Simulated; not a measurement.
**CaGdO3: from a guess to a relaxed structure**

Where does this trial cell of CaGdO3 go when cell and atoms are let free?

Program: an electronic-structure code. Level of theory: DFT PBE, scalar-relativistic, plane waves, PAW. These are calculated values, not measurements.

## (1) The structure to begin with

Symmetry: Pm-3m, No. 221, cubic system. Conventional cell: a = 4.218 Å, b = 4.218 Å, c = 4.218 Å, α = 90.00°, β = 90.00°, γ = 90.00°. Ca (site symmetry m-3m) has 12 O at 2.98 Å as nearest neighbours. Gd (site symmetry m-3m) is surrounded by 6 O at 2.11 Å. O (site symmetry 4/mmm) has 2 Gd at 2.11 Å and 4 Ca at 2.98 Å as nearest neighbours.

Structure file:

```
CELL_PARAMETERS angstrom
4.21847 0.00000 0.00000
0.00000 4.21847 0.00000
0.00000 0.00000 4.21847
ATOMIC_POSITIONS crystal
Ca 0.50000 0.50000 0.50000
Gd 0.00000 0.00000 0.00000
O 0.50000 0.00000 0.00000
O 0.00000 0.50000 0.00000
O 0.00000 0.00000 0.50000
```

A structure generator made this guess: random cell by space group and Wyckoff sites (Pm-3m, No. 221). Its size is a rough estimate.

## (2) A first look at the guess

Contents of input.yaml:

```yaml
crystal:
  lattice:
    - [4.21846889, 0.0, 0.0]
    - [0.0, 4.21846889, 0.0]
    - [0.0, 0.0, 4.21846889]
  atoms:
    - { symbol: Ca, position: [0.5, 0.5, 0.5] }
    - { symbol: Gd, position: [0.0, 0.0, 0.0], spin: 7.0 }
    - { symbol: O, position: [0.5, 0.0, 0.0] }
    - { symbol: O, position: [0.0, 0.5, 0.0] }
    - { symbol: O, position: [0.0, 0.0, 0.5] }
basis:
  ecutwfc: 420
kpoints:
  mp_grid: { grid: [4, 4, 4] }
hamiltonian:
  xc: pbe
scf:
  occupations: { method: gaussian, width: 0.1 }
  lower_state_search: "off"
output:
  forces: true
  stress: true
  eigenvalues: true
  populations: true
magnetization:
  spin_polarized: true
```

The run is started by

```sh
> dft run input.yaml --threads 1 --pin off --max-ram 2048MiB --backend cpu --events-out ev --progress --plain --runs-dir out
```

The program printed (excerpt; [...] marks lines left out):

```text
[...]
SCF converged after 16 iterations
Magnetization: 6.0046 μB (26.0023 up, 19.9977 down)
Absolute magnetization: 7.1062 μB (∫|ρ↑−ρ↓|, with the PAW one-centre terms)
Spin contamination: 0.4355 ħ² per cell (⟨S²⟩ above its minimum at these occupations)
Per-site moments (μB) at R_I (Å): [(0.010375120201091778, 1.2304495328166887), (6.305307839028805, 0.8700592085625), (-0.1784919482503274, 0.8700592085625), (-0.1784919482503249, 0.8700592085625), (-0.17849194825032477, 0.8700592085625)]
Free energy (F): -12856.089899 eV
[...]
E sigma→0 (E₀):  -12856.077014 eV
Entropy (-TS):   -0.025771 eV (-5.154 meV/atom)
Fermi energy:    8.433271 eV
[...]
--- Forces (eV/Å), atoms counted from 1 ---
[...]
  atom   2  Gd    -0.00000000    -0.00000000     0.00000000
  atom   3  O     -0.00000000    -0.00000000    -0.00000000
  atom   4  O      0.00000000     0.00000000     0.00000000
  atom   5  O      0.00000000    -0.00000000     0.00000000
[...]
--- Stress (GPa, compression-positive) ---
        8.004186       0.000000       0.000000
        0.000000       8.004186       0.000000
        0.000000       0.000000       8.004186
  P = ⅓ Tr σ = 8.0042 GPa (80.042 kbar)
--- Band table (eV; the first three rows and the last of 20) ---
[...]
--- Löwdin populations: 5 sites ---
  site symbol       q [e]    m [muB]
     0     Ca      8.2384     0.0042
     1     Gd     17.5160     6.5303
     2      O      6.6534    -0.1836
     3      O      6.6534    -0.1836
     4      O      6.6534    -0.1836
  spilling = 0.006206 (of n_electrons = 46.000000)
```

Wall time 6.8 s (1 thread of AMD EPYC 7R43 (Zen 3), shared host); peak memory 0.41 GiB.

Site by site:

| atom | moment in the atom's sphere (μB) | Löwdin electrons |
| --- | --- | --- |
| Ca1 | 0.01 | 8.24 |
| Gd2 | 6.31 | 17.52 |
| O3 | -0.18 | 6.65 |
| O4 | -0.18 | 6.65 |
| O5 | -0.18 | 6.65 |

The Löwdin counts miss 0.29 of the 46 electrons, which the atomic orbitals do not span, so they are no charges.

Read-out: pressure 8.0 GPa, largest force 0.00 eV/Å, gap on this mesh none (metal). A guess like this is first relaxed loosely on the coarse mesh.

## (3) Coarse relaxation

input.yaml, as its differences from that of step 2:

```diff
@@ -27 +27,6 @@
   spin_polarized: true
+relax:
+  adjacent_minimum: "off"
+  f_tol: 0.04
+  max_steps: 70
+  cell: { stress_tol: 0.4 }
```

The run is started by

```sh
> dft run input.yaml --threads 1 --pin off --max-ram 2048MiB --backend cpu --events-out ev --progress --plain --runs-dir out
```

The program printed:

```text
Warning: RAYON_NUM_THREADS=1 ignored (pool sized by the plan → 1); use --threads N
Gd: projections on atomic orbitals take those of the free atom [Kr 4d10] 4f7 5s2 5p6 5d1 6s2, of charge +0.00 (hamiltonian.pseudopotentials.projection_atoms); the dataset's partial waves leave at most 2.5e-4 of an orbital's norm unspanned inside its sphere
Engine: dft, x86_64-unknown-linux-gnu
Pseudopotentials: kind: paw
Pseudopotential: Ca, paw, valence charge 10, recommended cutoff 420 eV (normal), Ca.paw
Pseudopotential: Gd, paw, valence charge 18, recommended cutoff 420 eV (normal), Gd.paw
Pseudopotential: O, paw, valence charge 6, recommended cutoff 420 eV (normal), O.paw
Functional definition: PBE
  parameter kappa = 0.804
  parameter beta = 0.06672455060314922
  exchange = pbe_x(kappa = kappa, mu = beta*pi^2/3)
  correlation = pbe_c(beta = beta)
Crystal: 5 atoms, lattice volume = 75.070 Å³
Basis set: ecut = 420 eV, 1419 PW (Γ), exchange–correlation on 60×60×60 points (8 copies of the dense FFT grid, shifted against one another)
Bands: 32, of which v1, the nominal top of the filled ones, is band 23 counted from 1 (22 counted from 0)
Symmetry: 48 space group operations
Space group: Pm-3m (ITA 221), of the structure as read, at distance tolerance 4.2e-5 Å
Magnetic group: BNS 221.92 (UNI 1594), of the structure as read, at distance tolerance 4.2e-5 Å
k-points: 10 of 64
Non-local potential: Ca, projectors of the file, l = 0: 3, l = 1: 2, l = 2: 2
Non-local potential: Gd, projectors of the file, l = 0: 3, l = 1: 2, l = 2: 2, l = 3: 3
Non-local potential: O, projectors of the file, l = 0: 2, l = 1: 2, l = 2: 1
PAW form: soft (Blöchl's): semilocal exchange-correlation on the pseudo side does not see the compensation charge
PAW one-centre angular grid: Ca, 110 points (default); XC on 64 Gauss nodes
PAW one-centre angular grid: Gd, 590 points (default); XC on 64 Gauss nodes
PAW one-centre angular grid: O, 110 points (default); XC on 64 Gauss nodes
Initial density: superposition of atomic densities (chi_scale 0.1, normalization cell, long waves kept (reshape's long-wave potential 0.00 eV rms))
Starting moments: Σ|m| = 7 μB on 1 of 5 sites
Initial wavefunctions: pseudopotential atomic-orbital guess
Functional: x = pbe(κ = 0.804, μ = 0.2195149727645171), c = pbe(β = 0.06672455060314922)
SCF iter   1: F=—  HF=-12854.672403 eV  |F-HF|=—  |Δ(HF+E_count)|=         —  Δρ=1.67e-1 (↑1.67e-1 ↓1.10e-1)  dr2=1.79e1  dr2_m=1.07e1  M=6.333 μB ∫|m|=6.430 μB  β_m=0.61  ethr=3.10e-3  ⟨swp⟩=9.0  Hψ=3063  notcnv=0
Mixer restart at iter 1: flushing history
preconditioner: auto → Kerker (q_TF=auto, 2.514 Å⁻¹)  [metal: Δε(μ)=0.037 eV  Ē_g=12.447 eV  σ=0.100 eV  W_gap=0.20  n_scr=18 (ndim 8)  ℏωp=27.8 eV  f_vac=0.000  D(μ)=1.47/eV (n_scr^D=6)]
spin=Collinear: Kerker preconditioning applied to the charge; magnetization (m = ρ↑ − ρ↓) channel mixes plain (no charge-response kernel on spin).
SCF iter   2: F=—  HF=-12854.164779 eV  |F-HF|=—  |Δ(HF+E_count)|=   5.08e-1  Δρ=1.08e-1 (↑5.78e-2 ↓1.08e-1)  dr2=1.83e0  dr2_m=4.46e0  M=6.000 μB ∫|m|=6.511 μB  β_m=0.40  ethr=3.10e-3  ⟨swp⟩=3.4  Hψ=1500  notcnv=0  defer=55
Mixer restart at iter 2: flushing history
preconditioner: auto → Resta (q_TF=auto, 2.514 Å⁻¹)  ε∞=5.6  [insulator: Δε(μ)=0.802 eV  Ē_g=12.924 eV  σ=0.100 eV  W_gap=0.66  n_scr=18 (ndim 8)  ℏωp=27.8 eV  f_vac=0.000  D(μ)=4.42/eV (n_scr^D=32)  ε∞_Penn≈5.6]
spin=Collinear: Resta preconditioning applied to the charge; magnetization (m = ρ↑ − ρ↓) channel mixes plain (no charge-response kernel on spin).
SCF iter   3: F=—  HF=-12853.616849 eV  |F-HF|=—  |Δ(HF+E_count)|=   5.48e-1  Δρ=6.85e-2 (↑5.51e-2 ↓6.85e-2)  dr2=1.49e0  dr2_m=2.32e0  M=6.197 μB ∫|m|=6.657 μB  β_m=1.00  ethr=3.10e-3  ⟨swp⟩=2.2  Hψ=923  notcnv=0  defer=54
SCF iter   4: F=—  HF=-12853.215339 eV  |F-HF|=—  |Δ(HF+E_count)|=   4.02e-1  Δρ=2.01e-2 (↑2.01e-2 ↓1.75e-2)  dr2=1.03e0  dr2_m=6.70e-2  M=6.167 μB ∫|m|=6.770 μB  β_m=1.00  ethr=3.10e-3  ⟨swp⟩=2.0  Hψ=1034  notcnv=0  defer=54
SCF iter   5: F=—  HF=-12854.665939 eV  |F-HF|=—  |Δ(HF+E_count)|=    1.45e0  Δρ=1.97e-2 (↑1.97e-2 ↓1.65e-2)  dr2=9.31e-1  dr2_m=9.39e-3  M=6.000 μB ∫|m|=6.715 μB  β_m=0.30  ethr=2.24e-3  ⟨swp⟩=3.0  Hψ=1342  notcnv=0  defer=55
Mixer restart at iter 5: flushing history
spin-set hold released at iteration 5 (site moments contracting): the magnetisation degrees of freedom join the quasi-Newton model from the next iteration; the mixer history was flushed
SCF iter   6: F=—  HF=-12855.402342 eV  |F-HF|=—  |Δ(HF+E_count)|=   7.36e-1  Δρ=2.17e-2 (↑2.17e-2 ↓5.90e-3)  dr2=4.11e-1  dr2_m=7.54e-2  M=6.247 μB ∫|m|=6.925 μB  β_m=0.65  ethr=2.02e-3  ⟨swp⟩=2.5  Hψ=1256  notcnv=0  defer=62
SCF iter   7: F=—  HF=-12856.420481 eV  |F-HF|=—  |Δ(HF+E_count)|=    1.02e0  Δρ=4.29e-2 (↑4.29e-2 ↓1.87e-2)  dr2=2.60e0  dr2_m=1.34e-1  M=6.000 μB ∫|m|=6.642 μB  β_m=0.59  ethr=8.94e-4  ⟨swp⟩=4.0  Hψ=1745  notcnv=0  defer=41
SCF iter   8: F=—  HF=-12856.098102 eV  |F-HF|=—  |Δ(HF+E_count)|=   3.22e-1  Δρ=9.25e-3 (↑9.25e-3 ↓7.32e-3)  dr2=1.39e-1  dr2_m=1.64e-2  M=6.008 μB ∫|m|=6.929 μB  β_m=0.56  ethr=8.94e-4  ⟨swp⟩=3.0  Hψ=1432  notcnv=0  defer=41
SCF iter   9: F=—  HF=-12856.088000 eV  |F-HF|=—  |Δ(HF+E_count)|=   1.01e-2  Δρ=4.85e-3 (↑4.85e-3 ↓4.66e-3)  dr2=3.60e-2  dr2_m=7.37e-3  M=6.026 μB ∫|m|=6.975 μB  β_m=0.78  ethr=3.03e-4  ⟨swp⟩=1.9  Hψ=780  notcnv=0  defer=41
SCF iter  10: F=—  HF=-12856.091366 eV  |F-HF|=—  |Δ(HF+E_count)|=   3.37e-3  Δρ=4.38e-3 (↑4.38e-3 ↓1.06e-3)  dr2=1.89e-2  dr2_m=2.58e-3  M=6.015 μB ∫|m|=7.124 μB  β_m=0.89  ethr=7.82e-5  ⟨swp⟩=2.5  Hψ=979  notcnv=0  defer=41
SCF iter  11: F=—  HF=-12856.089567 eV  |F-HF|=—  |Δ(HF+E_count)|=   1.80e-3  Δρ=1.14e-3 (↑1.14e-3 ↓4.20e-4)  dr2=1.39e-3  dr2_m=1.07e-4  M=6.009 μB ∫|m|=7.108 μB  β_m=0.83  ethr=4.11e-5  ⟨swp⟩=1.6  Hψ=789  notcnv=0  defer=41
SCF iter  12: F=—  HF=-12856.089484 eV  |F-HF|=—  |Δ(HF+E_count)|=   8.22e-5  Δρ=7.80e-4 (↑7.80e-4 ↓1.57e-4)  dr2=3.32e-4  dr2_m=1.07e-4  M=6.004 μB ∫|m|=7.107 μB  β_m=0.81  ethr=3.03e-6  ⟨swp⟩=1.6  Hψ=726  notcnv=0  defer=41
SCF iter  13: F=—  HF=-12856.089486 eV  |F-HF|=—  |Δ(HF+E_count)|=   1.65e-6  Δρ=5.58e-4 (↑5.58e-4 ↓2.67e-5)  dr2=2.26e-4  dr2_m=5.10e-5  M=6.005 μB ∫|m|=7.104 μB  β_m=0.90  ethr=7.22e-7  ⟨swp⟩=1.1  Hψ=607  notcnv=0  defer=41
SCF iter  14: F=—  HF=-12856.089469 eV  |F-HF|=—  |Δ(HF+E_count)|=   1.74e-5  Δρ=5.32e-5 (↑3.69e-5 ↓5.32e-5)  dr2=3.84e-7  dr2_m=1.20e-6  M=6.005 μB ∫|m|=7.106 μB  β_m=0.95  ethr=4.92e-7  ⟨swp⟩=1.6  Hψ=672  notcnv=0  defer=41
SCF iter  15: F=—  HF=-12856.089899 eV  |F-HF|=—  |Δ(HF+E_count)|=   4.31e-4  Δρ=2.19e-5 (↑2.19e-5 ↓2.04e-5)  dr2=3.62e-7  dr2_m=8.67e-8  M=6.005 μB ∫|m|=7.106 μB  β_m=0.98  ethr=2.17e-10  ⟨swp⟩=11.7  Hψ=3454  notcnv=0
iter 16 did not close the SCF: its close was put off until two iterations running show no level that it waits for move by more than its bar (scf_convergence_deferred on its scf_iter line)
SCF iter  16: F=-12856.089899 eV  HF=-12856.089899 eV  |F-HF|=1.12e-8  |Δ(HF+E_count)|=   6.38e-8  Δρ=7.43e-6 (↑7.43e-6 ↓5.92e-6)  dr2=3.09e-8  dr2_m=1.15e-8  M=6.005 μB ∫|m|=7.106 μB  β_m=0.99  ethr=2.17e-10  ⟨swp⟩=2.6  Hψ=2049  notcnv=0
SCF iter  17: F=-12856.089899 eV  HF=-12856.089899 eV  |F-HF|=4.13e-9  |Δ(HF+E_count)|=   4.28e-9  Δρ=2.20e-6 (↑2.20e-6 ↓1.05e-6)  dr2=4.65e-9  dr2_m=7.62e-10  M=6.005 μB ∫|m|=7.106 μB  ethr=6.72e-11  ⟨swp⟩=2.0  Hψ=1879  notcnv=0
SCF 1 converged in 17 iterations: F = -12856.089899 eV  dr2 = 4.65e-9
relax step   1: F+E_penalty+E_count = -12856.08989925 eV  Δ(F+E_penalty+E_count) = +0.000e0 eV  max|allowed force component| = 6.578e-29 eV/Å  Δτ_max = 0.0000 Å  P = +8.005 GPa  Ω = 75.070 Å³  (17 SCF iters, dr2 threshold 1.00e-7 eV, accepted)
[... 23 lines left out ...]
relax step   2: F+E_penalty+E_count = -12856.20347362 eV  Δ(F+E_penalty+E_count) = -1.136e-1 eV  max|allowed force component| = 6.035e-30 eV/Å  Δτ_max = 0.0000 Å  P = -0.660 GPa  Ω = 81.092 Å³  energy of the carried Pulay correction = -1.731e-2 eV  (12 SCF iters, dr2 threshold 5.00e-7 eV, accepted)
[... 11 lines left out ...]
relax step   3: F+E_penalty+E_count = -12856.20590183 eV  Δ(F+E_penalty+E_count) = -2.428e-3 eV  max|allowed force component| = 4.575e-30 eV/Å  Δτ_max = 0.0000 Å  P = -0.030 GPa  Ω = 80.599 Å³  energy of the carried Pulay correction = -1.595e-2 eV  (6 SCF iters, dr2 threshold 5.00e-7 eV, accepted)
[... 11 lines left out ...]
relax step   4: F+E_penalty+E_count = -12856.22957588 eV  Δ(F+E_penalty+E_count) = -2.367e-2 eV  max|allowed force component| = 4.470e-30 eV/Å  Δτ_max = 0.0000 Å  P = +0.470 GPa  Ω = 80.599 Å³  stress off target by 4.70e-1 GPa  SCF on the basis re-selected at this cell (its energy is not comparable with the rows above)  (6 SCF iters)
[... 12 lines left out ...]
relax step   5: F+E_penalty+E_count = -12856.22908189 eV  Δ(F+E_penalty+E_count) = +4.940e-4 eV  max|allowed force component| = 4.891e-30 eV/Å  Δτ_max = 0.0000 Å  P = +0.032 GPa  Ω = 80.965 Å³  energy of the carried Pulay correction = -1.064e-3 eV  (6 SCF iters, dr2 threshold 5.00e-7 eV, accepted)
[... 10 lines left out ...]
relax step   6: F+E_penalty+E_count = -12856.23038168 eV  Δ(F+E_penalty+E_count) = -1.300e-3 eV  max|allowed force component| = 5.022e-30 eV/Å  Δτ_max = 0.0000 Å  P = +0.039 GPa  Ω = 80.965 Å³  stress off target by 3.91e-2 GPa  SCF on the basis re-selected at this cell (its energy is not comparable with the rows above)  (6 SCF iters)
basis re-selected at this cell: Δ(F+E_penalty+E_count) = -1.300e-3 eV, ΔP = +0.007 GPa vs the last step (what re-selecting the basis moved, of the pressure what is left beyond the Pulay correction that the steps carried, after the strain that the cell walked since its last selection, with what the two solves' SCF thresholds leave and, on support functions, any second-order correction that the steps lacked; it is no measure of the basis error at this ecutwfc). This SCF's stress stands 3.91e-2 GPa from its target on what of the cell is left free (relax.cell.stress_tol is 4.00e-1 GPa) and its largest allowed force component is 5.02e-30 eV/Å (relax.f_tol is 4.00e-2 eV/Å): within both
SCF converged after 6 iterations
Magnetization: 6.0008 μB (26.0004 up, 19.9996 down)
Absolute magnetization: 7.3813 μB (∫|ρ↑−ρ↓|, with the PAW one-centre terms)
Spin contamination: 0.5676 ħ² per cell (⟨S²⟩ above its minimum at these occupations)
Per-site moments (μB) at R_I (Å): [(0.01288194501709806, 1.2618492133784542), (6.445315700166076, 0.8922621356148158), (-0.22240225723133733, 0.8922621356148158), (-0.22240225723133963, 0.8922621356148158), (-0.2224022572313397, 0.8922621356148158)]
Free energy (F): -12856.230382 eV
Harris-Foulkes:  -12856.230382 eV  (|F-HF|=2.64e-9)
Internal energy: -12856.212196 eV  (E = F + TS)
E sigma→0 (E₀):  -12856.221289 eV
Entropy (-TS):   -0.018186 eV (-3.637 meV/atom)
Fermi energy:    7.480244 eV
--- Per-component energies (eV) ---
  E_band       = -186.269658
  E_kinetic    = 1212.466165
  E_local      = -4151.414991  (includes V_loc(G=0)·N_el)
  E_nonlocal   = 485.607941
  E_hartree    = 1624.007904
  E_xc         = -597.012756
  E_vxc        = -712.976761  (∫ρ·V_xc dr)
  E_paw        = -7775.414156  (= ΣΔE_a)
  E_vpaw       = -267.977703  (= ΣTr[D̂ρ^β])
  E_aug_tail   = 0.007155  (compensation charges beyond the density's cutoff)
  E_ewald      = -3654.459458
  E_smearing   = -0.018186  (= −TS)
  E_closure    = 0.000000  (closes the sum)
  Σ components = -12856.230382   (vs F -12856.230382, Δ=0.00e0)
--- Forces (eV/Å), atoms counted from 1 ---
  atom   1  Ca    -0.00000000    -0.00000000    -0.00000000
  atom   2  Gd    -0.00000000     0.00000000     0.00000000
  atom   3  O     -0.00000000     0.00000000    -0.00000000
  atom   4  O      0.00000000    -0.00000000     0.00000000
  atom   5  O     -0.00000000    -0.00000000     0.00000000
  max |Σ_I F_I| component: 6.05e-30 eV/Å
--- Stress (GPa, compression-positive) ---
        0.039092      -0.000000      -0.000000
       -0.000000       0.039092       0.000000
       -0.000000       0.000000       0.039092
  P = ⅓ Tr σ = 0.0391 GPa (0.391 kbar)
--- Band table (eV; the first three rows and the last of 20) ---
  k-point 0 ↑: bands = ["-34.0664", "-33.1866", "-14.1069", "-14.1069", "-14.1069", "-11.8042", "-11.8042", "-11.8042", "-8.4829", "-8.2786", "-8.2786", "5.4336", "5.4336", "5.4336", "5.6514", "5.6514", "5.6514", "6.1520", "6.3770", "6.3770", "6.3770", "7.3091", "7.3091", "7.3091", "8.6331", "8.6331", "8.6331", "10.5816", "11.4509", "11.4509", "11.7232", "11.7232"]
[... 3 lines left out ...]
--- Relaxed structure (4 steps of the walk, 4 accepted, 2 SCFs on fresh bases) ---
  F+E_penalty+E_count = -12856.23038168 eV   max|allowed force component| = 5.022e-30 eV/Å   (the final SCF, on the basis selected at the relaxed cell)
  cell:  # Å, volume = 80.9647 Å³
    - [4.326119445405167, 1.9580287767936897e-33, 1.1555579666323413e-33]
    - [1.9580287767936897e-33, 4.326119445405167, 0.0]
    - [1.2839532962581571e-33, 0.0, 4.326119445405167]
  atoms:
    - { symbol: Ca, position: [0.5, 0.5, 0.5] }
    - { symbol: Gd, position: [-2.0925077656661623e-36, 1.902279786987385e-37, 3.328989627282423e-37] }
    - { symbol: O, position: [0.5, 1.616937818960052e-36, 9.51139893543797e-38] }
    - { symbol: O, position: [-1.9022797870918704e-37, 0.5, -3.804559574045706e-37] }
    - { symbol: O, position: [7.609119148099564e-37, 1.6169378189652294e-36, 0.5] }
--- Löwdin populations: 5 sites ---
  site symbol       q [e]    m [muB]
     0     Ca      8.2490     0.0076
     1     Gd     17.4358     6.6733
     2      O      6.6762    -0.2347
     3      O      6.6762    -0.2347
     4      O      6.6762    -0.2347
  spilling = 0.006232 (of n_electrons = 46.000000)
```

It took 36 s on 1 thread of AMD EPYC 7R43 (Zen 3), shared host; peak memory 0.41 GiB.

The steps of the relaxation:

| step | E - E(step 1) (eV/cell) | largest force component (eV/Å) | pressure (GPa) | volume (Å³) |
| --- | --- | --- | --- | --- |
| 1 | 0.0000 | 0.0000 | 8.00 | 75.07 |
| 2 | -0.1136 | 0.0000 | -0.66 | 81.09 |
| 3 | -0.1160 | 0.0000 | -0.03 | 80.60 |
| 4 | -0.1397 | 0.0000 | 0.47 | 80.60 |
| 5 | -0.1392 | 0.0000 | 0.03 | 80.96 |
| 6 | -0.1405 | 0.0000 | 0.04 | 80.96 |

Step 1 is the start. Steps 4, 6 each repeat the geometry before them on a plane-wave basis chosen anew, so the energy can jump there without any move.

|  | before | after | change |
| --- | --- | --- | --- |
| a (Å) | 4.218 | 4.326 | +2.6 % |
| b (Å) | 4.218 | 4.326 | +2.6 % |
| c (Å) | 4.218 | 4.326 | +2.6 % |
| volume (Å³/atom) | 15.01 | 16.19 | +7.9 % |
| shortest distance (Å) | 2.109 | 2.163 | +2.6 % |
| space group (0.01 Å) | Pm-3m | Pm-3m | same |

Forces and stress were held to the start's 48 operations: a distortion of lower symmetry was not tested.

Per atom:

| atom | moment in the atom's sphere (μB) | Löwdin electrons |
| --- | --- | --- |
| Ca1 | 0.01 | 8.25 |
| Gd2 | 6.45 | 17.44 |
| O3 | -0.22 | 6.68 |
| O4 | -0.22 | 6.68 |
| O5 | -0.22 | 6.68 |

The Löwdin counts miss 0.29 of the 46 electrons, which the atomic orbitals do not span, so they are no charges.

(Part 1 of 3 ends here.)
